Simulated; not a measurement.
# Be3OsC2: a trial structure relaxed, part 2 of 2

Where does this trial cell of Be3OsC2 go when cell and atoms are let free?

DFT PBE, scalar-relativistic, plane waves, PAW.

### Step 4. Spin check on a coarse mesh

Contents of input.yaml:

```yaml
crystal:
  lattice:
    - [4.5905420373, 0.0, 0.0]
    - [-2.2952710186, 3.9755260214, 0.0]
    - [0.0, 0.0, 5.1619747605]
  atoms:
    - { symbol: Be, position: [0.5, 0.0, 0.5] }
    - { symbol: Be, position: [0.0, 0.5, 0.5] }
    - { symbol: Be, position: [0.5, 0.5, 0.5] }
    - { symbol: Os, position: [0.0, 0.0, 0.5], spin: 1.0 }
    - { symbol: C, position: [0.0, 0.0, 0.1266001547] }
    - { symbol: C, position: [0.0, 0.0, 0.8733998453] }
basis:
  ecutwfc: 420
kpoints:
  mp_grid: { grid: [6, 6, 4] }
hamiltonian:
  xc: pbe
scf:
  occupations: { method: gaussian, width: 0.1 }
  lower_state_search: "off"
output:
  forces: true
  stress: true
  eigenvalues: true
  populations: true
magnetization:
  spin_polarized: true
```

Command:

```bash
$ dft run input.yaml --threads 1 --pin off --max-ram 2560MiB --backend cpu --events-out ev --progress --plain --runs-dir out
```

What it wrote, cut to the lines that bear on the results:

```text
[...]
SCF converged after 16 iterations
Magnetization: 0.0000 μB (15.0000 up, 15.0000 down)
Absolute magnetization: 0.0000 μB (∫|ρ↑−ρ↓|, with the PAW one-centre terms)
Spin contamination: 0.0000 ħ² per cell (⟨S²⟩ above its minimum at these occupations)
Per-site moments (μB) at R_I (Å): [(8.374048239606686e-8, 0.9467992951881031), (8.374048247774746e-8, 0.9467992951881031), (8.374048247070633e-8, 0.9467992951881031), (8.006235010504314e-7, 0.7950857380179469), (8.60366558592235e-8, 0.5391431126703563), (8.603665586247778e-8, 0.5391431126703563)]
Free energy (F): -12160.613632 eV
[...]
E sigma→0 (E₀):  -12160.609052 eV
Entropy (-TS):   -0.009160 eV (-1.527 meV/atom)
Fermi energy:    5.079166 eV
[...]
--- Forces (eV/Å), atoms counted from 1 ---
  atom   1  Be     0.00000000     0.00000000     0.00000000
  atom   2  Be     0.00000000     0.00000000     0.00000000
  atom   3  Be     0.00000000     0.00000000     0.00000000
  atom   4  Os     0.00000000     0.00000000     0.00000000
  atom   5  C      0.00000000     0.00000000    -0.00054830
  atom   6  C      0.00000000     0.00000000     0.00054830
[...]
--- Stress (GPa, compression-positive) ---
        0.012082       0.000000       0.000000
        0.000000       0.012082       0.000000
        0.000000       0.000000      -0.046862
  P = ⅓ Tr σ = -0.0076 GPa (-0.076 kbar)
--- Band table (eV; the first three rows and the last of 42) ---
[... band rows left out ...]
[...]
--- Löwdin populations: 6 sites ---
  site symbol       q [e]    m [muB]
     0     Be      1.0837     0.0000
     1     Be      1.0837     0.0000
     2     Be      1.0837     0.0000
     3     Os     16.3775     0.0000
     4      C      4.4584     0.0000
     5      C      4.4584     0.0000
  spilling = 0.048482 (of n_electrons = 30.000000)
```

Wall time 19 s (1 thread of Arm Neoverse N1, shared host); peak memory 0.38 GiB.

By site:

| atom | Löwdin electrons |
| --- | --- |
| Be1 | 1.08 |
| Be2 | 1.08 |
| Be3 | 1.08 |
| Os4 | 16.38 |
| C5 | 4.46 |
| C6 | 4.46 |

The Löwdin counts miss 1.45 of the 30 electrons, which the atomic orbitals do not span, so they are no charges.

The same cell is solved with trial moments on Os. The largest site moment that stays is 0.00 μB and the cell's total 0.00 μB. The workflow keeps spin only above 0.25 μB on a site, so the next run goes without spin.

### Step 5. Final relaxation

The end of the coarse run is made exact in the group found at a tolerance of 0.06 Å and reduced to its primitive cell.

Contents of input.yaml:

```yaml
crystal:
  lattice:
    - [4.5905420373, 0.0, 0.0]
    - [-2.2952710186, 3.9755260214, 0.0]
    - [0.0, 0.0, 5.1619747605]
  atoms:
    - { symbol: Be, position: [0.5, 0.0, 0.5] }
    - { symbol: Be, position: [0.0, 0.5, 0.5] }
    - { symbol: Be, position: [0.5, 0.5, 0.5] }
    - { symbol: Os, position: [0.0, 0.0, 0.5] }
    - { symbol: C, position: [0.0, 0.0, 0.1266001547] }
    - { symbol: C, position: [0.0, 0.0, 0.8733998453] }
basis:
  ecutwfc: 420
kpoints:
  mp_grid: { grid: [12, 12, 8] }
hamiltonian:
  xc: pbe
scf:
  occupations: { method: gaussian, width: 0.1 }
output:
  forces: true
  stress: true
  eigenvalues: true
  write_density: true
  write_potential: true
  elf: true
  volumetric_format: npy
relax:
  adjacent_minimum: "off"
  f_tol: 0.01
  max_steps: 80
  cell: { stress_tol: 0.05 }
```

Command:

```bash
$ dft run input.yaml --threads 1 --pin off --max-ram 2560MiB --backend cpu --events-out ev --progress --plain --runs-dir out
```

What it wrote, cut to the lines that bear on the results:

```text
Warning: RAYON_NUM_THREADS=1 ignored (pool sized by the plan → 1); use --threads N
[...]
[... 5 set-up lines as earlier in the session ...]
[...]
Crystal: 6 atoms, lattice volume = 94.205 Å³
Basis set: ecut = 420 eV, 1847 PW (Γ), exchange–correlation on 64×64×72 points (8 copies of the dense FFT grid, shifted against one another)
Bands: 21, of which v1, the nominal top of the filled ones, is band 15 counted from 1 (14 counted from 0)
[... 1 set-up line as earlier in the session ...]
Space group: P6/mmm (ITA 191), of the structure as read, at distance tolerance 4.6e-5 Å
k-points: 95 of 1152
[...]
--- Relaxed structure (3 steps of the walk, 3 accepted, 1 SCFs on fresh bases) ---
  F+E_penalty+E_count = -12160.58060595 eV   max|allowed force component| = 4.700e-3 eV/Å   (the final SCF, on the basis selected at the relaxed cell)
  cell:  # Å, volume = 94.3361 Å³
    - [4.592420611073419, -2.887926613155246e-11, 0.0]
    - [-2.296210305511699, 3.9771529140672754, 0.0]
    - [0.0, 0.0, 5.164924042590485]
  atoms:
    - { symbol: Be, position: [0.5, -4.0389678347315804e-28, 0.49999999999999994] }
    - { symbol: Be, position: [0.0, 0.5, 0.49999999999999994] }
    - { symbol: Be, position: [0.49999999999999994, 0.5, 0.49999999999999994] }
    - { symbol: Os, position: [-7.699555783131382e-36, -4.31039699781803e-37, 0.49999999999999994] }
    - { symbol: C, position: [-9.548760162196459e-36, -1.1249084847198412e-36, 0.12640667347316603] }
    - { symbol: C, position: [-8.127218668620061e-36, 2.155198498570458e-36, 0.8735933265268339] }
```

Run time: 1.7 min. Hardware: 1 thread of Arm Neoverse N1, shared host; peak memory 0.47 GiB.

Relaxation path:

```csv
step,energy from step 1 (eV/cell),largest force component (eV/Å),pressure (GPa),volume (Å³)
1,0.0000,0.0992,0.15,94.21
2,0.0000,0.0335,-0.02,94.34
3,-0.0001,0.0047,0.00,94.34
4,-0.0002,0.0047,0.01,94.34
```

Step 1 is the start. Step 4 repeats the geometry before it on a plane-wave basis chosen anew for that cell, so its energy need not be comparable with the rows above.

|  | before | after | change |
| --- | --- | --- | --- |
| a (Å) | 4.591 | 4.592 | 0.0 % |
| b (Å) | 4.591 | 4.592 | 0.0 % |
| c (Å) | 5.162 | 5.165 | +0.1 % |
| volume (Å³/atom) | 15.70 | 15.72 | +0.1 % |
| shortest distance (Å) | 1.307 | 1.306 | -0.1 % |
| space group (0.01 Å) | P6/mmm | P6/mmm | same |

Forces and stress were held to the start's 24 operations: a distortion of lower symmetry was not tested.

Density in a lattice plane of the grid's cell (edges 4.59 and 5.16 Å, at 0.000 of the third edge), which holds Be and Os and C.

Ten even steps from ' ' (0.01 e/Å³) to '@' (7.92 e/Å³):
```
--::....                              ....::
::::....                              ....::
::::....                              ....::
::::..                                  ..::
......                                  ....
......                                  ....
::::....                              ....::
****==::..                          ..::==**
@@@@##==..                          ..==##@@
@@@@%%++::                          ::++%%@@
@@@@##==..                          ..==##@@
****==::..                          ..::==**
::::....                              ....::
......                                  ....
......                                  ....
::::..                                  ..::
::::....                              ....::
::::....                              ....::
--::....                              ....::
--::..                                  ..::
```
Columns run along the first of these edges and rows up along the second, over one cell in 22 and 20 even steps from the bottom left corner. Atoms in the plane (fractional): Be at (0.50, 0.50), Os at (1.00, 0.50), C at (1.00, 0.13), C at (1.00, 0.87).

ELF in the same plane.

Ten even steps from ' ' (0.00) to '@' (0.90):
```
##%%%%%%##++--::              ::--++##%%%%%%
..::++####**==::..          ..::==**####++::
..::++####**==::..          ..::==**####++::
##%%%%@@%%**==::..          ..::==**%%@@%%%%
%%%%%%%%##++==--::....  ....::--==++##%%%%%%
================--::......::--==============
====--::::--==++++--..  ..--++++==--::::--==
####**++----++****--      --****++----++**##
++**##**==--++##**--      --**##++--==**##**
::==####++==++##**::      ::**##++==++####==
++**##**==--++##**--      --**##++--==**##**
####**++----++****--      --****++----++**##
====--::::--==++++--..  ..--++++==--::::--==
================--::......::--==============
%%%%%%%%##++==--::....  ....::--==++##%%%%%%
##%%%%@@%%**==::..          ..::==**%%@@%%%%
..::++####**==::..          ..::==**####++::
..::++####**==::..          ..::==**####++::
##%%%%%%##++--::              ::--++##%%%%%%
@@@@@@%%##++--::              ::--++##%%@@@@
```
Columns run along the first of these edges and rows up along the second, over one cell in 22 and 20 even steps from the bottom left corner. Atoms in the plane (fractional): Be at (0.50, 0.50), Os at (1.00, 0.50), C at (1.00, 0.13), C at (1.00, 0.87).

Both are smooth fields of the valence electrons: close to the nuclei they are not physical.

Maxima of ELF outside the ion cores: 0.90 on the C–C line, 0.7 Å from C; 0.88 in the shell around C, 0.5 Å from C; 0.82 on the Be–Be line, 1.2 Å from Be.

### Step 6. Changing settings: accuracy low

Edit input.yaml of step 5 so:

```diff
@@ -22,8 +22,4 @@
   forces: true
+  eigenvalues: true
   stress: true
-  eigenvalues: true
-  write_density: true
-  write_potential: true
-  elf: true
-  volumetric_format: npy
 relax:
@@ -33 +29,2 @@
   cell: { stress_tol: 0.05 }
+accuracy: low
```

Command:

```bash
$ dft run input.yaml --threads 1 --pin off --max-ram 2560MiB --backend cpu --events-out ev --progress --plain --runs-dir out
```

What it wrote, cut to the lines that bear on the results:

```text
Warning: RAYON_NUM_THREADS=1 ignored (pool sized by the plan → 1); use --threads N
[...]
[... 5 set-up lines as earlier in the session ...]
[...]
Crystal: 6 atoms, lattice volume = 94.205 Å³
Basis set: ecut = 420 eV, 1847 PW (Γ), exchange–correlation on 64×64×72 points (8 copies of the dense FFT grid, shifted against one another)
Bands: 21, of which v1, the nominal top of the filled ones, is band 15 counted from 1 (14 counted from 0)
[... 2 set-up lines as earlier in the session ...]
k-points: 95 of 1152
[...]
--- Relaxed structure (3 steps of the walk, 3 accepted, 1 SCFs on fresh bases) ---
  F+E_penalty+E_count = -12160.58060595 eV   max|allowed force component| = 4.697e-3 eV/Å   (the final SCF, on the basis selected at the relaxed cell)
  cell:  # Å, volume = 94.3361 Å³
    - [4.592420506569083, -2.887926553021168e-11, 0.0]
    - [-2.296210253259531, 3.977152823563866, 0.0]
    - [0.0, 0.0, 5.164924224793127]
  atoms:
    - { symbol: Be, position: [0.5, 4.0389678347315804e-28, 0.5] }
    - { symbol: Be, position: [2.7755575615628914e-17, 0.5, 0.5] }
    - { symbol: Be, position: [0.5, 0.49999999999999994, 0.5] }
    - { symbol: Os, position: [3.216488018255981e-36, 2.418027584061746e-37, 0.5] }
    - { symbol: C, position: [3.13650707594012e-36, -1.3667112428055727e-37, 0.12640668481632084] }
    - { symbol: C, position: [4.325949970383003e-36, 4.941186802049982e-37, 0.8735933151836792] }
```

Wall time 87 s (1 thread of Arm Neoverse N1, shared host); peak memory 0.46 GiB.

| run | ending | energy change | pressure (GPa) | gap (eV) | force (eV/Å) | cycles | time |
| --- | --- | --- | --- | --- | --- | --- | --- |
| step 5 | converged | 0 | 0.0 | 0.00 | 0.00 | - | 1.7 min |
| variant | converged | 0.0 meV/atom | 0.0 | 0.00 | 0.00 | - | 87 s |

The changed keys (accuracy) make no visible difference here (energy 0.0 meV/atom).

### Step 7. Summary of results

What follows sums up all 2 parts. Changes of volume or cell count from the first structure of part 1.

| quantity | value |
| --- | --- |
| symmetry at the end (tolerance 0.05 Å) | space group P6/mmm (No. 191) |
| conventional cell | a = 4.592 Å, b = 4.592 Å, c = 5.165 Å, α = 90.00°, β = 90.00°, γ = 120.00° |
| volume | 15.72 Å³/atom |
| energy over the elements | +0.69 eV/atom |
| gap on the mesh | none (metal) |

**Reading.** The space group P6/mmm (No. 191) is kept, and the volume per atom grows by 50.0 % from the first guess. With a positive formation energy it can't be a ground state. No finished test with a distortion of lower symmetry is shown, so the end may be a saddle point. Spin-orbit coupling is left out for Os. Other magnetic orders were not searched.
